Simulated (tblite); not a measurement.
**GFN2-xTB run of CH4F2OSi (SMILES FCO[SiH2]F)**

Aim: the energy change on altering one bond length of CH4F2OSi at GFN2-xTB, from 2 runs. 

Program for the calculation: tblite 0.8.0.

32 further runs of the same task are left out: 32 set aside as unsound or not needed.

### Step 1. The structure to begin with

CH4F2OSi has 9 atoms, charge 0, and is taken as a singlet. As SMILES, `FCO[SiH2]F`. Geometry: optimised at GFN2-xTB. This is one conformer, not always the lowest.

Bond lengths: F1–C2 1.369 Å, C2–O3 1.360 Å, O3–Si4 1.627 Å, Si4–F5 1.610 Å, C2–H6 1.098 Å, C2–H7 1.100 Å, Si4–H8 1.449 Å, Si4–H9 1.443 Å. Some angles: F1–C2–O3 111.0°, C2–O3–Si4 130.8°, O3–Si4–F5 107.8°, F1–C2–H6 106.8°, F1–C2–H7 106.3°, O3–C2–H6 109.3°, O3–C2–H7 112.3°, O3–Si4–H8 114.3°, O3–Si4–H9 99.9°, F5–Si4–H8 104.2°.

### Step 2. Vibrational wavenumbers at GFN2-xTB

start.xyz reads:

```xyz
9

F     -1.347897    -0.621467     1.362229
C     -1.161073     0.457110     0.539747
O     -0.423806     0.115062    -0.551299
Si     1.090645    -0.467553    -0.670800
F      2.094585     0.643281    -0.079542
H     -2.157187     0.785268     0.215249
H     -0.668856     1.228086     1.150231
H      1.342967    -1.640953     0.140702
H      1.230631    -0.498833    -2.106517
```

xtb_job.py reads:

```python
import json
import numpy as np
from tblite.interface import Calculator
from tblite.interface import symbols_to_numbers
from ase.data import atomic_masses

symbols = list(map(str, np.loadtxt("start.xyz", skiprows=2, usecols=0, dtype=str, ndmin=1)))
numbers = np.array(symbols_to_numbers(symbols))
positions = np.loadtxt("start.xyz", skiprows=2, usecols=(1, 2, 3), ndmin=2) / 0.5291772

tb = Calculator("GFN2-xTB", numbers, positions, charge=0, uhf=0)
tb.set("verbosity", 0)
tb.set("accuracy", 0.01)
sp = tb.singlepoint()
h = 0.005  # bohr
n = positions.size
H, D = np.zeros((n, n)), np.zeros((n, 3))
for a in range(n):
    g, d = [], []
    for sign in (1, -1):
        x = positions.ravel().copy()
        x[a] += sign * h
        tb.update(x.reshape(-1, 3))
        y = tb.singlepoint()
        g.append(y.get('gradient').ravel())
        d.append(y.get('dipole'))
    H[a], D[a] = (g[0] - g[1]) / (2 * h), (d[0] - d[1]) / (2 * h)
mass = np.repeat(atomic_masses[numbers], 3)
H = (H + H.T) / 2 / np.sqrt(np.outer(mass, mass))
# project out translations and rotations
com = positions - atomic_masses[numbers] @ positions / atomic_masses[numbers].sum()
T = [np.tile(v, len(numbers)) for v in np.eye(3)] + [np.cross(com, v).ravel() for v in np.eye(3)]
U, sv, _ = np.linalg.svd((np.array(T) * np.sqrt(mass)).T)
Q = U[:, (sv > 1e-3 * sv.max()).sum():]
w, V = np.linalg.eigh(Q.T @ H @ Q)
freq = np.sign(w) * np.sqrt(np.abs(w)) * 5140.487
inten = (((Q @ V).T / np.sqrt(mass)) @ D) ** 2
inten = inten.sum(axis=1) * 974.88
print(f"E = {sp.get('energy'):.8f} Eh, max gradient {np.abs(sp.get('gradient')).max():.2e} Eh/bohr")
print("mode   frequency/cm^-1   IR/(km/mol)")
for i, (v, s) in enumerate(zip(freq, inten), 1):
    print(f"{i:4d} {v:14.2f} {s:14.3f}")
zpe = freq[freq > 0].sum() / 2 / 219474.63
print(f"imaginary modes: {(freq < -10).sum()}, zero-point energy {zpe:.6f} Eh = {zpe * 27.211386:.4f} eV")
out = {k: np.asarray(sp.get(k)).tolist() for k in ("energy", "gradient", "charges", "dipole", "orbital-energies", "orbital-occupations")}
out.update(symbols=symbols, positions=(positions * 0.529177210903).tolist(), frequencies=freq.tolist(), intensities=inten.tolist(), zpe=zpe)
json.dump(out, open("results.json", "w"))
```

Run with:

```
python xtb_job.py
```

What it wrote:

```text
E = -19.56265057 Eh, max gradient 2.45e-05 Eh/bohr
mode   frequency/cm^-1   IR/(km/mol)
   1          46.50          5.668
   2          78.52         14.961
   3         148.53          9.566
   4         298.41         22.497
   5         490.56         38.504
   6         552.77        109.180
   7         623.91         51.976
   8         722.88         83.251
   9         743.38         64.187
  10         761.37        220.556
  11         833.74        309.935
  12         992.42        155.900
  13        1078.24         31.738
  14        1171.90        341.020
  15        1231.76          0.651
  16        1336.88          5.570
  17        1449.33          0.315
  18        2385.25        216.259
  19        2443.17        176.538
  20        2893.79         40.309
  21        2925.26         30.151
imaginary modes: 0, zero-point energy 0.052873 Eh = 1.4387 eV
```

It took 0.8 s on 1 thread of Intel Xeon at 2.50GHz (Skylake/Cascade Lake), shared host.

### Step 3. The distorted shape: energy and gradient at GFN2-xTB

geom.xyz reads:

```xyz
9

F     -1.459208    -0.570158     1.525881
C     -1.271888     0.508382     0.703641
O     -0.424300     0.114390    -0.551210
Si     1.090280    -0.467660    -0.670720
F      2.094730     0.643520    -0.080650
H     -2.267848     0.837442     0.379341
H     -0.779118     1.279122     1.314041
H      1.343140    -1.640810     0.140780
H      1.231990    -0.498660    -2.106380
```

job.py reads:

```python
import json
import numpy as np
from tblite.interface import Calculator
from tblite.interface import symbols_to_numbers

symbols = list(map(str, np.loadtxt("geom.xyz", skiprows=2, usecols=0, dtype=str, ndmin=1)))
numbers = np.array(symbols_to_numbers(symbols))
positions = np.loadtxt("geom.xyz", skiprows=2, usecols=(1, 2, 3), ndmin=2) / 0.529177210903

xtb = Calculator("GFN2-xTB", numbers, positions, charge=0, uhf=0)
xtb.set("accuracy", 0.1)
xtb.add("spin-polarization", 1.0)
res = xtb.singlepoint()

print(f"Total energy: {res.get('energy') * 2625.4996:.8f} kJ/mol")
eps = np.atleast_2d(res.get("orbital-energies")) * 27.211386
occ = np.atleast_2d(res.get("orbital-occupations"))
filled = occ.sum(axis=0) if eps.shape[0] == 1 else occ[0]
homo = np.nonzero(filled > 0.5)[0].max()
print("  MO   occupation   energy/eV")
for i in range(max(0, homo - 4), min(eps.shape[1], homo + 5)):
    print(f"{i + 1:4d} {filled[i]:10.4f} {eps[0, i]:12.4f}")
mu = res.get("dipole") * 2.541746
print(f"dipole: {np.linalg.norm(mu):.4f} D, components " + " ".join(f"{c:.4f}" for c in mu))
q = res.get("charges")
g = res.get("gradient")
print("atom     charge      dE/dx        dE/dy        dE/dz   (Eh/bohr)")
for i, s in enumerate(symbols):
    print(f"{s:<2}{i + 1:<3} {q[i]:9.4f} {g[i, 0]:12.7f} {g[i, 1]:12.7f} {g[i, 2]:12.7f}")
print(f"gradient norm {np.linalg.norm(g):.6f} Eh/bohr")
out = {k: np.asarray(res.get(k)).tolist() for k in ("energy", "gradient", "charges", "dipole", "orbital-energies", "orbital-occupations")}
out.update(symbols=symbols, positions=(positions * 0.529177210903).tolist())
json.dump(out, open("results.json", "w"))
```

Run with:

```
python job.py
```

What it wrote:

```text
------------------------------------------------------------
  cycle        total energy    energy error   density error
------------------------------------------------------------
      1     -19.24540390991  -1.9333095E+01   2.4244230E-01
      2     -19.53573685004  -2.9033294E-01   9.2218337E-02
      3     -19.54173808142  -6.0012314E-03   4.6271217E-02
      4     -19.54239998946  -6.6190805E-04   1.3756750E-02
      5     -19.54219141655   2.0857291E-04   1.0588963E-02
      6     -19.54314245959  -9.5104304E-04   2.6394669E-03
      7     -19.54316096656  -1.8506970E-05   1.1453807E-03
      8     -19.54316624249  -5.2759243E-06   5.3995562E-04
      9     -19.54316666779  -4.2530429E-07   1.6540042E-04
     10     -19.54316696077  -2.9297406E-07   4.5211311E-05
     11     -19.54316698131  -2.0542561E-08   2.0714062E-05
     12     -19.54316698445  -3.1401903E-09   2.0248713E-06
     13     -19.54316698444   1.0903278E-11   9.6131859E-07
------------------------------------------------------------

 total:                                   0.015 sec
Total energy: -51310.57710037 kJ/mol
  MO   occupation   energy/eV
  12     1.0000     -13.6498
  13     1.0000     -13.5238
  14     1.0000     -12.9423
  15     1.0000     -12.6646
  16     1.0000     -11.8624
  17     0.0000      -5.4488
  18     0.0000      -5.0075
  19     0.0000      -3.6682
  20     0.0000      -2.2178
dipole: 1.0313 D, components -0.8777 0.3742 -0.3913
atom     charge      dE/dx        dE/dy        dE/dz   (Eh/bohr)
F 1     -0.2174   -0.0060277   -0.0089914    0.0144884
C 2      0.2141   -0.0295276    0.0236091    0.0351891
O 3     -0.3806    0.0405679   -0.0187493   -0.0617995
Si4      0.5905    0.0079248   -0.0032275   -0.0044722
F 5     -0.2799   -0.0007715   -0.0001278   -0.0000342
H 6      0.0923   -0.0068870    0.0031302    0.0069482
H 7      0.0839   -0.0047842    0.0038522    0.0090495
H 8     -0.0533   -0.0005250    0.0003639    0.0002642
H 9     -0.0496    0.0000303    0.0001406    0.0003665
gradient norm 0.095555 Eh/bohr
```

Run time: 0.33 s. Hardware: 1 thread of Intel Xeon at 2.50GHz (Skylake/Cascade Lake), shared host.

### Step 4. Summary of results

Level: GFN2-xTB.

```
                                                         quantity         value
                                        first shape: total energy  -19.56265 Eh
                                       first shape: dipole moment        1.02 D
                                         first shape: HOMO energy     -12.07 eV
                                         first shape: LUMO energy      -5.38 eV
                                       first shape: HOMO–LUMO gap       6.69 eV
                            first shape: largest force on an atom    0.001 eV/Å
                          first shape: lowest harmonic wavenumber       47 cm⁻¹
                         first shape: highest harmonic wavenumber     2925 cm⁻¹
                                   first shape: zero-point energy  138.8 kJ/mol
                                    distorted shape: total energy  -19.54317 Eh
                                   distorted shape: dipole moment        1.03 D
                                     distorted shape: HOMO energy     -11.86 eV
                                     distorted shape: LUMO energy      -5.45 eV
                                   distorted shape: HOMO–LUMO gap       6.41 eV
                        distorted shape: largest force on an atom    3.922 eV/Å
energy change with the C2–O3 bond stretched from 1.360 to 1.565 Å      0.530 eV
```

What this shows: With the C2–O3 bond stretched from 1.360 to 1.565 Å the energy rises by 0.53 eV (51.2 kJ/mol). All 21 modes (first shape) are real, so the shape is a minimum at this level. Mulliken charges (first shape) run from -0.36 on O3 to +0.60 on Si4. Mulliken charges (distorted shape) run from -0.38 on O3 to +0.59 on Si4.
